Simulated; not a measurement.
**C4H8O (tetrahydrofuran): HF/3-21G**

What is the electronic atomisation energy of C4H8O (tetrahydrofuran) at HF/3-21G? 

The calculation is run with an electronic-structure code.

47 further runs of the same task are left out: 47 set aside as unsound or not needed. Runs told in other sessions of the task aren't counted.

### 1 The molecule

C4H8O: 13 atoms, total charge 0, spin state singlet. As SMILES, `C1CCOC1`. The shape is that of a PBE0-D4/def2-TZVP optimisation. This is one conformer, not always the lowest.

Bond lengths: C1–C2 1.523 Å, C2–C3 1.520 Å, C3–O4 1.420 Å, C1–C5 1.520 Å, O4–C5 1.420 Å, C1–H6 1.091 Å, C1–H7 1.094 Å, C2–H8 1.091 Å, C2–H9 1.094 Å, C3–H10 1.093 Å, C3–H11 1.098 Å, C5–H12 1.093 Å, C5–H13 1.098 Å. Some angles: C1–C2–C3 101.4°, C2–C1–C5 101.4°, C2–C3–O4 106.3°, C3–O4–C5 110.0°, C1–C5–O4 106.3°, C1–C2–H8 113.7°, C1–C2–H9 110.3°, C3–C2–H8 112.8°, C3–C2–H9 110.4°, C2–C1–H6 113.7°.

### 2 The energy at HF/3-21G

Input file in.yaml:

```yaml
crystal:
  periodic: [false, false, false]
  atoms:
    - symbol: C
      position_ang: [-0.782950, 0.641660, 0.343720]
    - symbol: C
      position_ang: [-0.186440, -0.683620, 0.800510]
    - symbol: C
      position_ang: [0.532690, -1.139000, -0.459130]
    - symbol: O
      position_ang: [0.953930, 0.041290, -1.126760]
    - symbol: C
      position_ang: [0.323430, 1.176090, -0.551550]
    - symbol: H
      position_ang: [-1.026680, 1.317900, 1.164350]
    - symbol: H
      position_ang: [-1.693370, 0.467510, -0.236840]
    - symbol: H
      position_ang: [-0.930580, -1.402640, 1.146090]
    - symbol: H
      position_ang: [0.529740, -0.517830, 1.610350]
    - symbol: H
      position_ang: [1.409050, -1.759740, -0.253660]
    - symbol: H
      position_ang: [-0.142230, -1.707370, -1.113280]
    - symbol: H
      position_ang: [-0.045950, 1.819240, -1.354950]
    - symbol: H
      position_ang: [1.059360, 1.746510, 0.031140]
basis:
  gaussian:
    orbitals: 3-21G.json
hamiltonian:
  xc: hf
accuracy: high
output: {orbitals: {seedname: orbitals}}
```

The basis set 3-21G is read from a file made from the Basis Set Exchange's data (not shown).

The run is started by

```bash
$ dft run in.yaml --threads 1 --pin off --max-ram 3480MiB --events-out events.jsonl --progress --plain --runs-dir runs
```

The log of the run:

```text
Warning: RAYON_NUM_THREADS=1 ignored (pool sized by the plan → 1); use --threads N
Functional definition: HF
  name "HF"
  exchange = exact_x
  correlation = 0
1532 factors; integrals over basis functions are off by at most 4.2e-9 eV
mean field evaluation 1: about -6248.1110 eV, gradient 2.6e1 eV
mean field evaluation 2: about -6248.6700 eV, gradient 2.6e1 eV
mean field evaluation 4: about -6250.3261 eV, gradient 3.3e0 eV
mean field evaluation 8: about -6250.3502 eV, gradient 1.3e-1 eV
mean field evaluation 16: about -6250.3503 eV, gradient 2.7e-8 eV
mean field -6250.35025005 eV, -229.6961350496 hartree, gradient 2.7e-8 eV, S^2 0.000000; 0 other end points of the search recorded, 0 dependent functions left out
reference -6250.35025005 eV, -229.6961350496 hartree; 20, 20 occupied and 41, 41 virtual orbitals, 1532 factors
Total energy: -6250.35025005 eV, -229.6961350496 hartree
```

It took 0.7 s on 1 thread of Intel Xeon 6975P-C (Granite Rapids), shared host; peak memory 0.16 GiB.

### 3 The C atom at the same level

Input file input.yaml:

```yaml
crystal:
  periodic: [false, false, false]
  atoms:
    - {symbol: C, position_ang: [0.000000, 0.000000, 0.000000]}
basis:
  gaussian:
    orbitals: 3-21G.json
hamiltonian:
  xc: hf
magnetization:
  spin_polarized: true
  initial_magnetization: 2
accuracy: high
```

The basis set 3-21G is read from a file made from the Basis Set Exchange's data (not shown).

Run the same way, it converges to -37.48107 Eh (log not shown).

### 4 The H atom at the same level

Input file job.yaml:

```yaml
crystal:
  periodic: [false, false, false]
  atoms:
    - {symbol: H, position_ang: [0.000000, 0.000000, 0.000000]}
basis:
  gaussian:
    orbitals: 3-21G.json
hamiltonian:
  xc: hf
magnetization:
  spin_polarized: true
  initial_magnetization: 1
accuracy: high
```

The basis set 3-21G is read from a file made from the Basis Set Exchange's data (not shown).

Run the same way, it converges to -0.49620 Eh (log not shown).

### 5 The O atom

Input file molecule.yaml:

```yaml
crystal:
  periodic: [false, false, false]
  atoms:
    - {symbol: O, position_ang: [0.000000, 0.000000, 0.000000]}
basis:
  gaussian:
    orbitals: 3-21G.json
magnetization:
  spin_polarized: true
  initial_magnetization: 2
hamiltonian:
  xc: hf
accuracy: high
```

The basis set 3-21G is read from a file made from the Basis Set Exchange's data (not shown).

The run is started by

```bash
$ dft run molecule.yaml --threads 1 --pin off --max-ram 3480MiB --events-out events.jsonl --progress --plain --runs-dir runs
```

The log of the run:

```text
Warning: RAYON_NUM_THREADS=1 ignored (pool sized by the plan → 1); use --threads N
Functional definition: HF
  name "HF"
  exchange = exact_x
  correlation = 0
42 factors; integrals over basis functions are off by at most 2.9e-9 eV
mean field evaluation 1: about -2024.2447 eV, gradient 5.2e0 eV
mean field evaluation 2: about -2024.2456 eV, gradient 5.2e0 eV
mean field evaluation 4: about -2024.3533 eV, gradient 4.5e-1 eV
mean field evaluation 8: about -2024.3545 eV, gradient 8.4e-7 eV
mean field evaluation 16: about -2024.3543 eV, gradient 2.2e-1 eV
mean field -2024.35454065 eV, -74.3936572123 hartree, gradient 1.5e-8 eV, S^2 2.001100; 0 other end points of the search recorded, 0 dependent functions left out
reference -2024.35454065 eV, -74.3936572123 hartree; 5, 3 occupied and 4, 6 virtual orbitals, 42 factors
Total energy: -2024.35454065 eV, -74.3936572123 hartree
```

Run time: 0.04 s. Hardware: 1 thread of Intel Xeon 6975P-C (Granite Rapids), shared host.

### 6 Summary of results

Level: HF/3-21G.

```
                     quantity          value
       molecule: total energy  -229.69614 Eh
        molecule: HOMO energy      -10.69 eV
        molecule: LUMO energy        6.94 eV
      molecule: HOMO–LUMO gap       17.63 eV
         C atom: total energy   -37.48107 Eh
                 C atom: ⟨S²⟩          2.001
         H atom: total energy    -0.49620 Eh
                 H atom: ⟨S²⟩          0.750
         O atom: total energy   -74.39366 Eh
                 O atom: ⟨S²⟩          2.001
electronic atomisation energy      38.330 eV
```

Taking the molecule apart into free atoms costs 38.33 eV (884 kcal/mol), before zero-point energy and without spin-orbit coupling. Hartree–Fock lacks the correlation of the bonding pairs, which as a rule makes this value much too low; in minimal bases other errors can mask that. The basis has no polarisation functions, which makes bonds too weak.
